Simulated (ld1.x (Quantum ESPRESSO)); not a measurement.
**Eu: generating and testing a PAW potential**

Do these settings give a usable potential? It is generated, then checked for transferability, scattering, ghosts and hardness.

Method: ld1.x (Quantum ESPRESSO) 7.5, PBE, scalar-relativistic.

**1. The design**

Typed settings, in words:

```
element                 : europium (Eu, Z = 63)
type                    : PAW
frozen core             : [Kr]
valence charge          : 27
reference configuration : 4d10 4f7 5s2 5p6 5d0 6s2 6p0
partial waves           : 5s (bound): rcut 2.40, rcutus 2.70 bohr; 6s (bound): rcut 2.40, rcutus 2.70 bohr; 5p (bound): rcut 2.15, rcutus 2.40 bohr; 6p (bound, empty): rcut 2.15, rcutus 2.40 bohr; 4d (bound): rcut 0.90, rcutus 1.00 bohr; 5d (bound, empty): rcut 0.90, rcutus 1.00 bohr; 4f (bound): rcut 1.20, rcutus 1.60 bohr; 4f channel at 0.8 Ry: rcut 1.20, rcutus 1.60 bohr
local potential         : all-electron potential smoothed inside 2.30 bohr (lloc = -2)
core correction         : not asked for
augmentation charge     : PSQ, inside the norm-conserving radii
```

**2. The generation run**

Eu.in

```
 &input
   title='Eu', zed=63., rel=1, dft='PBE', iswitch=3,
   config='[Xe] 4f7 5d0 6s2 6p0',
   nld=4, rlderiv=2.95, eminld=-12.0, emaxld=5.0, deld=0.04
 /
 &inputp
   pseudotype=3, lpaw=.true., tm=.true., lloc=-2, rcloc=2.30,
   nlcc=.false.,
   which_augfun='PSQ', rmatch_augfun_nc=.true.,
   file_pseudopw='Eu.UPF', file_wfcaegen='ae.wfc', file_wfcncgen='nc.wfc', file_beta='beta', file_chi='chi', file_wfcusgen='us.wfc'
 /
8
5S  1  0   2.00   0.00  2.40  2.70  0.0
6S  2  0   2.00   0.00  2.40  2.70  0.0
5P  2  1   6.00   0.00  2.15  2.40  0.0
6P  3  1   0.00   0.00  2.15  2.40  0.0
4D  3  2  10.00   0.00  0.90  1.00  0.0
5D  4  2   0.00   0.00  0.90  1.00  0.0
4F  4  3   7.00   0.00  1.20  1.60  0.0
4F  4  3   0.00   0.80  1.20  1.60  0.0
 &test
   configts(1)='4d10 4f7 5s2 5p6 5d0 6s2 6p0'
 /
```

Run with:

```console
$ ld1.x < Eu.in > Eu.out
```

Output in Eu.out (without the banner and most projector matrices):

```text
     Program LD1 v.7.5
     --------------------------- All-electron run ----------------------------

     Eu
     scalar relativistic calculation

     atomic number is 63.00
     dft =PBE   lsd =0 sic =0 latt =0  beta=0.20 tr2=1.0E-14
     Exchange-correlation= PBE
                           (   1   4   3   4   0   0   0)
     mesh =1261 r(mesh) = 100.16965 a.u. xmin = -7.00 dx = 0.01250
     1 Ry =  13.60569312 eV, c = 137.03599908

     n l     nl                  e(Ry)          e(Ha)          e(eV)
     1 0     1S 1( 2.00)     -3555.2366     -1777.6183    -48371.4578
     2 0     2S 1( 2.00)      -583.8115      -291.9057     -7943.1601
     2 1     2P 1( 6.00)      -520.1192      -260.0596     -7076.5819
     3 0     3S 1( 2.00)      -128.4701       -64.2351     -1747.9252
     3 1     3P 1( 6.00)      -108.6520       -54.3260     -1478.2859
     4 0     4S 1( 2.00)       -25.5039       -12.7520      -346.9986
     4 1     4P 1( 6.00)       -18.9862        -9.4931      -258.3200
     3 2     3D 1(10.00)       -82.1721       -41.0860     -1118.0082
     5 0     5S 1( 2.00)        -3.2828        -1.6414       -44.6643
     5 1     5P 1( 6.00)        -1.7473        -0.8736       -23.7732
     4 2     4D 1(10.00)        -9.9095        -4.9548      -134.8257
     4 3     4F 1( 7.00)        -0.1997        -0.0998        -2.7164
     5 2     5D 1( 0.00)        -0.1144        -0.0572        -1.5568
     6 0     6S 1( 2.00)        -0.2663        -0.1331        -3.6227
     6 1     6P 1( 0.00)        -0.0879        -0.0440        -1.1962

     final scf error:  7.6E-16 reached in  30 iterations

     Etot =  -21688.134433 Ry,  -10844.067217 Ha, -295082.101508 eV

     Ekin =   23237.148930 Ry,   11618.574465 Ha,  316157.517392 eV
     Encl =  -52865.583343 Ry,  -26432.791672 Ha, -719272.903739 eV
     Eh   =    8424.299131 Ry,    4212.149565 Ha,  114618.428746 eV
     Exc  =    -483.999150 Ry,    -241.999575 Ha,   -6585.143907 eV

     normalization and overlap integrals

     s(1S/1S) =  1.000000  <r> =   0.0223  <r2> =    0.0007  r(max) =   0.0142
     s(2S/2S) =  1.000000  <r> =   0.0951  <r2> =    0.0107  r(max) =   0.0806
     s(2P/2P) =  1.000000  <r> =   0.0839  <r2> =    0.0086  r(max) =   0.0652
     s(3S/3S) =  1.000000  <r> =   0.2495  <r2> =    0.0711  r(max) =   0.2275
     s(3P/3P) =  1.000000  <r> =   0.2480  <r2> =    0.0713  r(max) =   0.2247
     s(4S/4S) =  1.000000  <r> =   0.5660  <r2> =    0.3615  r(max) =   0.5256
     s(4P/4P) =  1.000000  <r> =   0.5994  <r2> =    0.4086  r(max) =   0.5526
     s(3D/3D) =  1.000000  <r> =   0.2259  <r2> =    0.0600  r(max) =   0.1839
     s(5S/5S) =  1.000000  <r> =   1.3808  <r2> =    2.1470  r(max) =   1.2298
     s(5P/5P) =  1.000000  <r> =   1.6302  <r2> =    3.0277  r(max) =   1.4111
     s(4D/4D) =  1.000000  <r> =   0.6541  <r2> =    0.4967  r(max) =   0.5737
     s(4F/4F) =  1.000000  <r> =   0.9778  <r2> =    1.3493  r(max) =   0.5956
     s(5D/5D) =  1.000000  <r> =   3.3753  <r2> =   14.4915  r(max) =   2.1584
     s(6S/6S) =  1.000000  <r> =   4.2666  <r2> =   20.7166  r(max) =   3.6034
     s(6P/6P) =  1.000000  <r> =   6.0331  <r2> =   41.9713  r(max) =   4.9252

     ------------------------ End of All-electron run ------------------------

     --------------------- Generating PAW atomic setup --------------------

      Generating local potential from pseudized AE potential:
      Matching radius rcloc =   2.3000
      Enforcing V''(0)=0 (lloc=-2)

      Local pseudo, rcloc= 2.298 Estimated cut-off energy=     6.14 Ry

      Computing core charge for PAW:

       r > 0.38 : true rho core
       r < 0.38 : rho core = a sin(br)/r    a= 108.46  b=   6.43

      Integrated core pseudo-charge :  15.03
      Wfc-us  5S rcutus= 2.669  Estimated cut-off energy=     8.09 Ry
      Wfc-us  6S rcutus= 2.669  Estimated cut-off energy=    16.49 Ry
      Wfc-us  5P rcutus= 2.415  Estimated cut-off energy=    14.45 Ry
      Wfc-us  6P rcutus= 2.415  Estimated cut-off energy=    26.05 Ry
      Wfc-us  4D rcutus= 1.007  Estimated cut-off energy=   119.46 Ry
      Wfc-us  5D rcutus= 1.007  Estimated cut-off energy=   207.11 Ry
      Wfc-us  4F rcutus= 1.619  Estimated cut-off energy=    60.72 Ry
      Wfc-us  4F rcutus= 1.619  Estimated cut-off energy=    96.88 Ry

     Required augmentation: PSQ   radius:    2.700000

     Q pseudized with Bessel functions
     Expected ecutrho=     669.7095 due to l1=  2   l2=  3

     Estimated PAW energy =-1118.044486 Ryd

     The PAW screened D coefficients
    -0.85499     0.85235     0.00000     0.00000     0.00000     0.00000
     0.00000     0.00000
     0.85235     0.35856     0.00000     0.00000     0.00000     0.00000
     0.00000     0.00000
     0.00000     0.00000    -0.87577    -0.13029     0.00000     0.00000
     0.00000     0.00000
     0.00000     0.00000    -0.13029    -0.09406     0.00000     0.00000
     0.00000     0.00000
     0.00000     0.00000     0.00000     0.00000   -22.12764    -4.67859
     0.00000     0.00000
     0.00000     0.00000     0.00000     0.00000    -4.67859    -2.81045
     0.00000     0.00000
     0.00000     0.00000     0.00000     0.00000     0.00000     0.00000
    -2.63372    -1.81588
     0.00000     0.00000     0.00000     0.00000     0.00000     0.00000
    -1.81588    -2.04010

     The PAW descreened D coefficients (US)
     4.03322    -0.66335     0.00000     0.00000     0.00000     0.00000
     0.00000     0.00000
    -0.66335    -0.70995     0.00000     0.00000     0.00000     0.00000
     0.00000     0.00000
     0.00000     0.00000    -0.55580    -0.48826     0.00000     0.00000
     0.00000     0.00000
     0.00000     0.00000    -0.48826    -0.49755     0.00000     0.00000
     0.00000     0.00000
     0.00000     0.00000     0.00000     0.00000   -18.38078    -4.48409
     0.00000     0.00000
     0.00000     0.00000     0.00000     0.00000    -4.48409    -3.06735
     0.00000     0.00000
     0.00000     0.00000     0.00000     0.00000     0.00000     0.00000
     1.06584     0.77012
     0.00000     0.00000     0.00000     0.00000     0.00000     0.00000
     0.77012    -0.43061

     ------------------- End of pseudopotential generation -------------------

     [... the all-electron block is printed once more ...]


     Computing logarithmic derivative in   2.93185
     Computing logarithmic derivative in   2.93185
     Computing the partial wave expansion
     R is outside the sphere for l=    0 j= 0.00
     R is outside the sphere for l=    0 j= 0.00
     R is outside the sphere for l=    1 j= 0.00
     R is outside the sphere for l=    1 j= 0.00
     R is outside the sphere for l=    2 j= 0.00
     R is outside the sphere for l=    2 j= 0.00
     R is outside the sphere for l=    3 j= 0.00
     R is outside the sphere for l=    3 j= 0.00

     ---------------------- Testing the pseudopotential ----------------------

     Eu
     scalar relativistic calculation

     atomic number is 63.00   valence charge is 27.00
     dft = SLA  PW   PBX  PBC   lsd =0 sic =0 latt =0  beta=0.20 tr2=1.0E-14
     mesh =1261 r(mesh) = 100.16965 xmin = -7.00 dx = 0.01250

     n l     nl             e AE (Ry)        e PS (Ry)    De AE-PS (Ry)
     3 2     4D   1(10.00)       -9.90950       -9.90961        0.00010
     4 3     4F   1( 7.00)       -0.19965       -0.19975        0.00010
     1 0     5S   1( 2.00)       -3.28277       -3.28284        0.00008
     2 1     5P   1( 6.00)       -1.74730       -1.74737        0.00007
     4 2     5D   1( 0.00)       -0.11443       -0.11447        0.00004
     2 0     6S   1( 2.00)       -0.26626       -0.26629        0.00003
     3 1     6P   1( 0.00)       -0.08792       -0.08794        0.00002

     eps = 2.9E-15  iter = 10

     Etot =  -21688.134433 Ry,  -10844.067217 Ha, -295082.101508 eV
     Etotps = -1118.044500 Ry,    -559.022250 Ha,  -15211.770363 eV

     Ekin =    1027.590393 Ry,     513.795196 Ha,   13981.079540 eV
     Encl =   -2263.207724 Ry,   -1131.603862 Ha,  -30792.509764 eV
     Ehrt =     601.571840 Ry,     300.785920 Ha,    8184.801848 eV
     Ecxc =    -483.999009 Ry,    -241.999504 Ha,   -6585.141987 eV

     ---------------------- End of pseudopotential test ----------------------
```

Wall time 1.3 s (1 thread of Neoverse-V2, shared host). (Generation and the later configuration tests together.)

All-electron and pseudo partial waves u(r) = r·R(r), from the program's wave files:

```tsv
r (bohr)	6p AE	6p PS
0.135	-0.0477	-0.0118
0.270	-0.0126	-0.0453
0.405	0.0901	-0.0946
0.540	0.0881	-0.1517
0.675	0.0190	-0.2072
0.810	-0.0615	-0.2525
0.945	-0.1252	-0.2810
1.080	-0.1636	-0.2892
1.215	-0.1778	-0.2769
1.350	-0.1721	-0.2470
1.485	-0.1515	-0.2041
1.620	-0.1206	-0.1539
1.755	-0.0831	-0.1012
1.890	-0.0418	-0.0498
2.025	0.0009	-0.0015
2.160	0.0437	0.0433
2.295	0.0854	0.0854
2.430	0.1254	0.1254
2.565	0.1633	0.1633
2.700	0.1987	0.1987
2.835	0.2316	0.2316
2.970	0.2620	0.2620
3.105	0.2898	0.2898
3.240	0.3152	0.3152
3.375	0.3381	0.3381
3.510	0.3586	0.3586
```

**3. Transferability test**

Eu.test.in

```
 &input
   title='Eu', zed=63., rel=1, dft='PBE', iswitch=2,
   config='[Xe] 4f7 5d0 6s2 6p0'
 /
 &test
   file_pseudo='Eu.UPF', nconf=8,
   configts(1)='4d10 4f7 5s2 5p6 5d0 6s2 6p0',
   configts(2)='4d10 4f7 5s2 5p6 5d0 6s1 6p0',
   configts(3)='4d10 4f7 5s2 5p6 5d0 6s0 6p0',
   configts(4)='4d10 4f6 5s2 5p6 5d0 6s0 6p0',
   configts(5)='4d10 4f7 5s2 5p6 5d1 6s0 6p0',
   configts(6)='4d10 4f7 5s2 5p5 5d0 6s2 6p0',
   configts(7)='4d10 4f6 5s2 5p6 5d1 6s2 6p0',
   configts(8)='4d10 4f8 5s2 5p6 5d0 6s0 6p0'
 /
```

Run with:

```console
$ ld1.x < Eu.test.in > Eu.test.out
```

Eu.test.out, the pseudopotential blocks:

```text
     ---------------------- Testing the pseudopotential ----------------------

     Eu
     scalar relativistic calculation

     atomic number is 63.00   valence charge is 27.00
     dft =SLA  PW   PBX  PBC   lsd =0 sic =0 latt =0  beta=0.20 tr2=1.0E-14
     mesh =1261 r(mesh) = 100.16965 xmin = -7.00 dx = 0.01250

     n l     nl             e AE (Ry)        e PS (Ry)    De AE-PS (Ry)
     3 2     4D   1(10.00)       -9.90950       -9.90961        0.00010
     4 3     4F   1( 7.00)       -0.19965       -0.19975        0.00010
     1 0     5S   1( 2.00)       -3.28277       -3.28284        0.00008
     2 1     5P   1( 6.00)       -1.74730       -1.74737        0.00007
     4 2     5D   1( 0.00)       -0.11443       -0.11447        0.00004
     2 0     6S   1( 2.00)       -0.26626       -0.26629        0.00003
     3 1     6P   1( 0.00)       -0.08792       -0.08794        0.00002

     eps = 7.4E-15  iter =  9

     Etot =  -21688.134426 Ry,  -10844.067213 Ha, -295082.101416 eV
     Etotps = -1118.044503 Ry,    -559.022251 Ha,  -15211.770399 eV

     Ekin =    1027.590390 Ry,     513.795195 Ha,   13981.079496 eV
     Encl =   -2263.207723 Ry,   -1131.603862 Ha,  -30792.509759 eV
     Ehrt =     601.571840 Ry,     300.785920 Ha,    8184.801851 eV
     Ecxc =    -483.999009 Ry,    -241.999504 Ha,   -6585.141987 eV

     ---------------------- End of pseudopotential test ----------------------
```

7 tests gave no usable energy difference (4d10 4f7 5s2 5p6 5d0 6s1 6p0; 4d10 4f7 5s2 5p6 5d0 6s0 6p0; 4d10 4f6 5s2 5p6 5d0 6s0 6p0; 4d10 4f7 5s2 5p6 5d1 6s0 6p0; others); the test run stopped with "negative rho".

**4. Logarithmic derivatives**

Taken from the files of the generation run. The phase is arctan(r·u′/u) with u = r·R, unwrapped, with energies in Ry. A pole is an energy at which the radial function vanishes at the test radius. The pseudo phase is shifted by a multiple of π to meet the all-electron one at the reference energy. Levels narrower than the energy grid can be missing from the poles. The last column is the largest difference on the grid between −1 and +1 Ry.

| channel | radius (bohr) | reference (Ry) | poles AE | poles PS | window around the reference with phases within 0.05 rad (Ry) | largest difference near zero (rad) |
| --- | --- | --- | --- | --- | --- | --- |
| s | 2.93 | -0.27 | -3.22, 2.72 | -3.22, 2.78 | the whole range | 0.003 |
| p | 2.93 | -0.09 | -1.56, 4.05 | -1.56, 3.77 | below 4.8 | 0.009 |
| d | 2.93 | -0.11 | 0.76 | 0.76 | below 2.5 | 0.002 |
| f | 2.93 | -0.20 | -0.16, 3.55 | -0.16, 3.58 | the whole range | 0.003 |

Phases (rad) along the scan:

```tsv
E (Ry)	p AE	p PS	f AE	f PS
-12.00	1.469	1.469	1.475	1.475
-11.52	1.467	1.467	1.473	1.473
-11.04	1.465	1.465	1.471	1.471
-10.56	1.462	1.462	1.469	1.469
-10.08	1.460	1.459	1.467	1.467
-9.60	1.456	1.456	1.464	1.464
-9.12	1.453	1.453	1.462	1.462
-8.64	1.450	1.450	1.459	1.459
-8.16	1.446	1.446	1.456	1.456
-7.68	1.442	1.441	1.453	1.453
-7.20	1.437	1.437	1.449	1.449
-6.72	1.431	1.431	1.445	1.445
-6.24	1.425	1.425	1.441	1.441
-5.76	1.418	1.418	1.436	1.436
-5.28	1.410	1.410	1.431	1.431
-4.80	1.400	1.400	1.425	1.425
-4.32	1.387	1.387	1.418	1.418
-3.84	1.371	1.371	1.410	1.410
-3.36	1.349	1.349	1.401	1.401
-2.88	1.312	1.312	1.390	1.390
-2.40	1.229	1.228	1.376	1.376
-1.92	0.282	0.281	1.359	1.359
-1.44	-1.643	-1.643	1.335	1.335
-0.96	-1.767	-1.767	1.300	1.300
-0.48	-1.850	-1.850	1.213	1.213
0.00	-1.959	-1.959	-1.810	-1.810
0.48	-2.170	-2.170	-1.966	-1.966
0.96	-2.758	-2.767	-2.180	-2.180
1.44	-3.850	-3.871	-2.828	-2.827
1.92	-4.330	-4.345	-4.003	-4.001
2.40	-4.508	-4.521	-4.437	-4.435
2.88	-4.598	-4.613	-4.598	-4.595
3.36	-4.655	-4.673	-4.686	-4.682
3.84	-4.697	-4.719	-4.750	-4.744
4.32	-4.731	-4.763	-4.809	-4.799
4.80	-4.763	-4.812	-4.881	-4.862
```

**5. Plane-wave convergence, by spherical Bessel functions**

This step uses the generator's waves and projectors in a separate script. Basis: spherical Bessel functions vanishing at 20 bohr, q² up to the cutoff; potential fixed at the reference.

All-electron valence levels (Ry): 5s -3.2828, 6s -0.2663, 5p -1.7473, 6p -0.0879, 4d -9.9095, 5d -0.1144, 4f -0.1996. The lowest levels of each channel (Ry) by cutoff; the last column sums, over occupied levels, occupation times the distance from the level at 400 Ry. A positive value at high cutoff is not a bound level.

```tsv
cutoff (Ry)	s #1	s #2	p #1	p #2	d #1	d #2	f #1	Σ f·Δε (mRy)
8	-3.2822	-0.2468	-1.7175	-0.0775	-0.4325	0.0330	0.0920	97031.3
25	-3.2828	-0.2663	-1.7473	-0.0878	-5.3621	0.0054	-0.0166	46755.9
50	-3.2828	-0.2663	-1.7473	-0.0879	-9.1388	-0.0069	-0.1980	7719.1
100	-3.2828	-0.2663	-1.7473	-0.0879	-9.8993	-0.0426	-0.1996	103.4
180	-3.2828	-0.2663	-1.7473	-0.0879	-9.9091	-0.1136	-0.1997	4.6
300	-3.2828	-0.2663	-1.7473	-0.0879	-9.9095	-0.1143	-0.1997	0.6
400	-3.2828	-0.2663	-1.7473	-0.0879	-9.9095	-0.1144	-0.1997	0.0
```

The sum stays within 10 mRy from 180 Ry and within 1 mRy from 300 Ry. The sum leaves out empty levels, which can need more. Ghost test: no level below the all-electron spectrum of its channel (s, p, d, f tested).

**6. Summary of results**

| quantity | value |
| --- | --- |
| cutoffs for 10 and 1 mRy, occupied levels | 180 Ry and 300 Ry |
| bound ghosts | none found |
| configuration tests | no usable energy difference |
| largest phase difference near zero energy, channels read | 0.009 rad |
| lowest eigenvalue of the overlap (Bessel basis) | 0.006 (s) |
| density cutoff estimated by the generator | 670 Ry |

**Reading.** The overlap operator is nearly singular (0.006). The test run broke off, so later configurations gave nothing; no test gave an energy difference. It counts as very hard, with 180 Ry needed at the looser tolerance. The slowest occupied level is 4d: taken alone it needs 180 Ry to come within 1 mRy, against 55 Ry for 4f. The Bessel-basis test finds no level below the valence levels. Near zero energy the phases of the channels with partial waves agree within 0.009 rad. All of this concerns the isolated atom, not yet a solid.
